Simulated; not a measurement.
**Ta2CN: from a guess to a relaxed structure**

Where does this trial cell of Ta2CN go when cell and atoms are let free, and does the end survive a random kick?

Computed with an electronic-structure code (DFT PBE, scalar-relativistic, plane waves, PAW, unless a step's input says otherwise).

1 further run of the same task is left out (it didn't finish).

### 1 Starting point

The structure is tetragonal, space group I4/mcm (No. 140). The conventional cell has a = 6.502 Å, b = 6.502 Å, c = 5.530 Å, α = 90.00°, β = 90.00°, γ = 90.00°. Around Ta (site symmetry m2m) lie 2 C at 2.12 Å and 4 N at 2.77 Å. Around C (site symmetry -42m) lie 4 Ta at 2.12 Å. N (site symmetry 422) has 2 N at 2.76 Å and 8 Ta at 2.77 Å in its first shell of neighbours.

Structure file:

```
CELL_PARAMETERS angstrom
-3.25120 3.25120 2.76492
3.25120 -3.25120 2.76492
3.25120 3.25120 -2.76492
ATOMIC_POSITIONS crystal
Ta 0.17544 0.32456 0.50000
Ta 0.32456 0.82456 0.14912
Ta 0.82456 0.67544 0.50000
Ta 0.67544 0.17544 0.85088
C 0.75000 0.25000 0.50000
C 0.25000 0.75000 0.50000
N 0.25000 0.25000 0.00000
N 0.75000 0.75000 0.00000
```

A structure generator made this guess: species swapped into a database cell of KInTe2 (I4/mcm, No. 140), with N on the K sites, C on the In sites and Ta on the Te sites. Lengths come from tabulated atomic sizes and are only a guess.

### 2 A first look at the guess

File input.yaml:

```yaml
crystal:
  lattice:
    - [-3.25119783, 3.25119783, 2.76491731]
    - [3.25119783, -3.25119783, 2.76491731]
    - [3.25119783, 3.25119783, -2.76491731]
  atoms:
    - { symbol: Ta, position: [0.17544001, 0.32455999, 0.5] }
    - { symbol: Ta, position: [0.32455999, 0.82455999, 0.14911999] }
    - { symbol: Ta, position: [0.82455999, 0.67544001, 0.5] }
    - { symbol: Ta, position: [0.67544001, 0.17544001, 0.85088001] }
    - { symbol: C, position: [0.75, 0.25, 0.5] }
    - { symbol: C, position: [0.25, 0.75, 0.5] }
    - { symbol: "N", position: [0.25, 0.25, 0.0] }
    - { symbol: "N", position: [0.75, 0.75, 0.0] }
basis:
  ecutwfc: 420
kpoints:
  mp_grid: { grid: [4, 4, 4] }
hamiltonian:
  xc: pbe
scf:
  occupations: { method: gaussian, width: 0.1 }
  lower_state_search: "off"
output:
  forces: true
  stress: true
  eigenvalues: true
```

Launch:

```bash
$ dft run input.yaml --threads 1 --pin off --max-ram 2560MiB --backend cpu --events-out ev --progress --plain --runs-dir out
```

The log of the run (excerpt; [...] marks lines left out):

```text
[...]
SCF converged after 8 iterations
Free energy (F): -40992.553918 eV
[...]
E sigma→0 (E₀):  -40992.536798 eV
Entropy (-TS):   -0.034240 eV (-4.280 meV/atom)
Fermi energy:    14.190273 eV
[...]
--- Forces (eV/Å), atoms counted from 1 ---
  atom   1  Ta     0.56265080    -0.56265080     0.00000000
  atom   2  Ta     0.56265080     0.56265080    -0.00000000
  atom   3  Ta    -0.56265080     0.56265080    -0.00000000
  atom   4  Ta    -0.56265080    -0.56265080     0.00000000
  atom   5  C     -0.00000000    -0.00000000     0.00000000
  atom   6  C      0.00000000     0.00000000     0.00000000
  atom   7  N     -0.00000000     0.00000000    -0.00000000
  atom   8  N      0.00000000    -0.00000000     0.00000000
[...]
--- Stress (GPa, compression-positive) ---
      -35.351772       0.000000       0.000000
        0.000000     -35.351772      -0.000000
        0.000000      -0.000000     -12.207832
  P = ⅓ Tr σ = -27.6371 GPa (-276.371 kbar)
--- Band table (eV; the first three rows and the last of 13) ---
[...]
```

It took 6.1 s on 1 thread of AMD EPYC (Zen 3), shared host; peak memory 0.41 GiB.

Read-out: pressure -27.6 GPa, largest force 0.80 eV/Å, gap on this mesh none (metal). A guess like this is first relaxed loosely on the coarse mesh.

### 3 Spin check on a coarse mesh

input.yaml: that of step 2 with these lines changed.

```diff
@@ -6,6 +6,6 @@
   atoms:
-    - { symbol: Ta, position: [0.17544001, 0.32455999, 0.5] }
-    - { symbol: Ta, position: [0.32455999, 0.82455999, 0.14911999] }
-    - { symbol: Ta, position: [0.82455999, 0.67544001, 0.5] }
-    - { symbol: Ta, position: [0.67544001, 0.17544001, 0.85088001] }
+    - { symbol: Ta, position: [0.17544001, 0.32455999, 0.5], spin: 1.0 }
+    - { symbol: Ta, position: [0.32455999, 0.82455999, 0.14911999], spin: 1.0 }
+    - { symbol: Ta, position: [0.82455999, 0.67544001, 0.5], spin: 1.0 }
+    - { symbol: Ta, position: [0.67544001, 0.17544001, 0.85088001], spin: 1.0 }
     - { symbol: C, position: [0.75, 0.25, 0.5] }
@@ -27 +27,4 @@
   eigenvalues: true
+  populations: true
+magnetization:
+  spin_polarized: true
```

Launch:

```bash
$ dft run input.yaml --threads 1 --pin off --max-ram 2560MiB --backend cpu --events-out ev --progress --plain --runs-dir out
```

The log of the run (excerpt; [...] marks lines left out):

```text
[...]
SCF converged after 18 iterations
Magnetization: -0.0000 μB (35.0000 up, 35.0000 down)
Absolute magnetization: 0.0000 μB (∫|ρ↑−ρ↓|, with the PAW one-centre terms)
Spin contamination: 0.0000 ħ² per cell (⟨S²⟩ above its minimum at these occupations)
[...]
Free energy (F): -40992.553918 eV
[...]
E sigma→0 (E₀):  -40992.536798 eV
Entropy (-TS):   -0.034240 eV (-4.280 meV/atom)
Fermi energy:    14.190279 eV
[...]
  P = ⅓ Tr σ = -27.6375 GPa (-276.375 kbar)
--- Band table (eV; the first three rows and the last of 26) ---
[...]
--- Löwdin populations: 8 sites ---
  site symbol       q [e]    m [muB]
     0     Ta     12.2105    -0.0000
     1     Ta     12.2105    -0.0000
     2     Ta     12.2105    -0.0000
     3     Ta     12.2105    -0.0000
     4      C      4.6558     0.0000
     5      C      4.6558     0.0000
     6      N      5.7479     0.0000
     7      N      5.7479     0.0000
  spilling = 0.005012 (of n_electrons = 70.000000)
```

Wall time 30 s (1 thread of AMD EPYC (Zen 3), shared host); peak memory 0.46 GiB.

By site:

```
atom  Löwdin electrons
 Ta1             12.21
 Ta2             12.21
 Ta3             12.21
 Ta4             12.21
  C5              4.66
  C6              4.66
  N7              5.75
  N8              5.75
```

The Löwdin counts miss 0.35 of the 70 electrons, which the atomic orbitals do not span, so they are no charges.

The same cell is solved with trial moments on Ta. The largest site moment that stays is 0.00 μB and the cell's total 0.00 μB. The workflow keeps spin only above 0.25 μB on a site, so the next run goes without spin.

(Part 1 of 4 ends here.)
